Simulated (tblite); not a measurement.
# GFN2-xTB run of CH4Cl2OSn (SMILES C[O][SnH]([Cl])[Cl])

What is the energy difference between two shapes of CH4Cl2OSn at GFN2-xTB? 

The calculation is run with tblite 0.8.0.

31 further runs of the same task are left out: 31 set aside as unsound or not needed.

## (1) The system as given

CH4Cl2OSn: 9 atoms, total charge 0, spin state singlet. As SMILES, `C[O][SnH]([Cl])[Cl]`. Geometry: optimised at GFN2-xTB. This is one conformer, not always the lowest.

Bond lengths: C1–O2 1.400 Å, O2–Sn3 1.986 Å, Sn3–Cl4 2.302 Å, Sn3–Cl5 2.302 Å, C1–H6 1.093 Å, C1–H7 1.091 Å, C1–H8 1.093 Å, Sn3–H9 1.712 Å. Some angles: C1–O2–Sn3 127.0°, O2–Sn3–Cl4 108.5°, O2–Sn3–Cl5 108.5°, Cl4–Sn3–Cl5 105.5°, O2–C1–H6 112.1°, O2–C1–H7 106.0°, O2–C1–H8 112.1°, O2–Sn3–H9 98.0°, Cl4–Sn3–H9 117.7°, Cl5–Sn3–H9 117.8°.

## (2) The harmonic vibrations at GFN2-xTB

The input, start.xyz:

```xyz
9

C     -0.684743     0.128778     1.349744
O      0.556581     0.150968     0.703398
Sn     0.899845    -0.102882    -1.236075
Cl     0.036915    -2.140925    -1.870240
Cl    -0.310029     1.469274    -2.404449
H     -1.186463    -0.836377     1.245047
H     -0.476299     0.301688     2.407051
H     -1.350240     0.917539     0.990340
H      2.602933     0.065637    -1.201917
```

The input, script.py:

```python
# GFN2-xTB harmonic vibrations
import json
import numpy as np
from tblite.interface import Calculator
from tblite.interface import symbols_to_numbers
from ase.data import atomic_masses

symbols = list(map(str, np.loadtxt("start.xyz", skiprows=2, usecols=0, dtype=str, ndmin=1)))
numbers = np.array(symbols_to_numbers(symbols))
positions = np.loadtxt("start.xyz", skiprows=2, usecols=(1, 2, 3), ndmin=2) / 0.52917721

tb = Calculator("GFN2-xTB", numbers, positions, charge=0, uhf=0)
tb.set("verbosity", 0)
tb.set("accuracy", 0.01)
wfn = tb.singlepoint()
h = 0.005  # bohr
n = positions.size
H, D = np.zeros((n, n)), np.zeros((n, 3))
for a in range(n):
    g, d = [], []
    for sign in (1, -1):
        x = positions.ravel().copy()
        x[a] += sign * h
        tb.update(x.reshape(-1, 3))
        y = tb.singlepoint()
        g.append(y.get('gradient').ravel())
        d.append(y.get('dipole'))
    H[a], D[a] = (g[0] - g[1]) / (2 * h), (d[0] - d[1]) / (2 * h)
mass = np.repeat(atomic_masses[numbers], 3)
H = (H + H.T) / 2 / np.sqrt(np.outer(mass, mass))
# project out translations and rotations
com = positions - atomic_masses[numbers] @ positions / atomic_masses[numbers].sum()
T = [np.tile(v, len(numbers)) for v in np.eye(3)] + [np.cross(com, v).ravel() for v in np.eye(3)]
U, sv, _ = np.linalg.svd((np.array(T) * np.sqrt(mass)).T)
Q = U[:, (sv > 1e-3 * sv.max()).sum():]
w, V = np.linalg.eigh(Q.T @ H @ Q)
freq = np.sign(w) * np.sqrt(np.abs(w)) * 5140.487
inten = (((Q @ V).T / np.sqrt(mass)) @ D) ** 2
inten = inten.sum(axis=1) * 974.88
print(f"E = {wfn.get('energy'):.8f} Eh, max gradient {np.abs(wfn.get('gradient')).max():.2e} Eh/bohr")
print("mode   frequency/cm^-1   IR/(km/mol)")
for i, (v, s) in enumerate(zip(freq, inten), 1):
    print(f"{i:4d} {v:14.2f} {s:14.3f}")
zpe = freq[freq > 0].sum() / 2 / 219474.63
print(f"imaginary modes: {(freq < -10).sum()}, zero-point energy {zpe:.6f} Eh = {zpe * 627.5095:.4f} kcal/mol")
out = {k: np.asarray(wfn.get(k)).tolist() for k in ("energy", "gradient", "charges", "dipole", "orbital-energies", "orbital-occupations")}
out.update(symbols=symbols, positions=(positions * 0.529177210903).tolist(), frequencies=freq.tolist(), intensities=inten.tolist(), zpe=zpe)
json.dump(out, open("results.json", "w"))
```

Started as:

```sh
$ python script.py
```

The log of the run:

```text
E = -19.50713165 Eh, max gradient 1.76e-05 Eh/bohr
mode   frequency/cm^-1   IR/(km/mol)
   1          50.12          2.217
   2          75.52          4.943
   3          79.34          1.139
   4          97.88          3.661
   5         156.33         26.373
   6         225.00         20.519
   7         285.45          3.590
   8         320.12         21.857
   9         364.74         25.239
  10         415.58        174.435
  11         464.10        137.009
  12        1042.79         28.597
  13        1132.19         46.494
  14        1141.40          1.338
  15        1411.28          1.966
  16        1431.06        341.578
  17        1469.72          4.783
  18        1481.18          4.815
  19        2930.85         46.641
  20        2939.79         34.963
  21        2965.78         20.007
imaginary modes: 0, zero-point energy 0.046657 Eh = 29.2779 kcal/mol
```

Wall time 1.6 s (1 thread of Intel Xeon at 2.50GHz (Skylake/Cascade Lake), shared host).

## (3) The distorted shape: energy and forces at GFN2-xTB

The input, xtb_job.py:

```python
# GFN2-xTB energy and gradient with ASE
import json
import numpy as np
from ase import Atoms
from tblite.ase import TBLite
from ase.units import kJ, mol as mol_
from ase.units import Debye

molecule = Atoms(
    symbols=["C", "O", "Sn", "Cl", "Cl", "H", "H", "H", "H"],
    positions=[
        [-0.368108, -0.269040, 1.520095],
        [0.941692, -0.224040, 0.988795],
        [1.253492, -0.473440, -0.904805],
        [0.363992, -2.523040, -1.499005],
        [0.013292, 1.115660, -2.037105],
        [-0.845108, -1.241140, 1.352195],
        [-0.289208, -0.106040, 2.597195],
        [-1.327800, 0.905600, 0.887400],
        [2.905392, -0.363140, -1.234705],
    ],
)
start = molecule.get_positions()

molecule.calc = TBLite(method="GFN2-xTB", accuracy=0.1, spin_polarization=1.0)
print(f"E: {molecule.get_potential_energy() / (kJ / mol_):.6f} kJ/mol")
print(f"Dipole: {np.linalg.norm(molecule.get_dipole_moment()) / Debye:.4f} D")
for a, q in zip(molecule, molecule.get_charges()):
    print(f"{a.symbol}{a.index + 1} {q:+.4f}")
print("Forces (eV/angstrom):")
for a, F in zip(molecule, molecule.get_forces()):
    print(f"{a.symbol:<2} {F[0]:11.6f} {F[1]:11.6f} {F[2]:11.6f}")
json.dump(dict(energy=molecule.get_potential_energy(), forces=molecule.get_forces().tolist(), dipole=molecule.get_dipole_moment().tolist(), charges=molecule.get_charges().tolist(),
               symbols=molecule.get_chemical_symbols(), start=start.tolist(), final=molecule.positions.tolist()), open("results.json", "w"))
```

Started as:

```sh
$ python xtb_job.py
```

The log of the run:

```text
------------------------------------------------------------
  cycle        total energy    energy error   density error
------------------------------------------------------------
      1     -19.19773410823  -1.9245988E+01   2.3040318E-01
      2     -19.01677088578   1.8096322E-01   2.0146292E-01
      3     -19.31982515297  -3.0305427E-01   9.5507411E-02
      4     -19.43920339121  -1.1937824E-01   2.7874491E-02
      5     -19.43985914554  -6.5575433E-04   2.3439197E-02
      6     -19.43966688103   1.9226451E-04   1.5509372E-02
      7     -19.44213817819  -2.4712972E-03   4.6363203E-03
      8     -19.44216875037  -3.0572183E-05   1.0380025E-03
      9     -19.44218002887  -1.1278501E-05   4.4706604E-04
     10     -19.44218078136  -7.5248830E-07   4.0602177E-04
     11     -19.44218095152  -1.7015491E-07   1.9223441E-04
     12     -19.44218122604  -2.7451711E-07   9.7334845E-05
     13     -19.44218125556  -2.9527403E-08   3.8064472E-05
     14     -19.44218126497  -9.4103321E-09   2.8048407E-05
     15     -19.44218126812  -3.1491716E-09   1.2725204E-05
     16     -19.44218126949  -1.3658727E-09   6.1348676E-06
     17     -19.44218126974  -2.5521985E-10   3.8553376E-06
     18     -19.44218126987  -1.2280665E-10   1.4848739E-06
------------------------------------------------------------

 total:                                   0.046 sec
E: -51045.439901 kJ/mol
Dipole: 1.5712 D
C1 +0.0751
O2 -0.3522
Sn3 +0.4180
Cl4 -0.1622
Cl5 -0.1523
H6 +0.0589
H7 +0.0781
H8 -0.0314
H9 +0.0679
Forces (eV/angstrom):
C    -0.481870    1.676098   -1.226178
O    -1.489568    0.167294    1.094220
Sn   -0.289192   -0.013377   -1.044414
Cl    0.029351    0.134725    0.087969
Cl    0.091034   -0.154523    0.137853
H    -0.173961    0.484149   -0.292223
H    -0.112884    0.461004   -0.366211
H     2.198475   -2.773493    1.480438
H     0.228616    0.018124    0.128546
```

Wall time 0.48 s (1 thread of Intel Xeon at 2.50GHz (Skylake/Cascade Lake), shared host).

## (4) Summary of results

At GFN2-xTB:

| quantity | value |
| --- | --- |
| first shape: total energy | -19.50713 Eh |
| first shape: dipole moment | 0.81 D |
| first shape: HOMO energy | -11.63 eV |
| first shape: LUMO energy | -8.49 eV |
| first shape: HOMO–LUMO gap | 3.15 eV |
| first shape: largest force on an atom | 0.001 eV/Å |
| first shape: lowest harmonic wavenumber | 50 cm⁻¹ |
| first shape: highest harmonic wavenumber | 2966 cm⁻¹ |
| first shape: zero-point energy | 122.5 kJ/mol |
| distorted shape: total energy | -19.44218 Eh |
| distorted shape: dipole moment | 1.57 D |
| distorted shape: largest force on an atom | 3.836 eV/Å |
| energy change with the atoms displaced | 1.767 eV |

With the atoms displaced the energy rises by 1.77 eV (41 kcal/mol). All 21 modes (first shape) are real, so the shape is a minimum at this level.
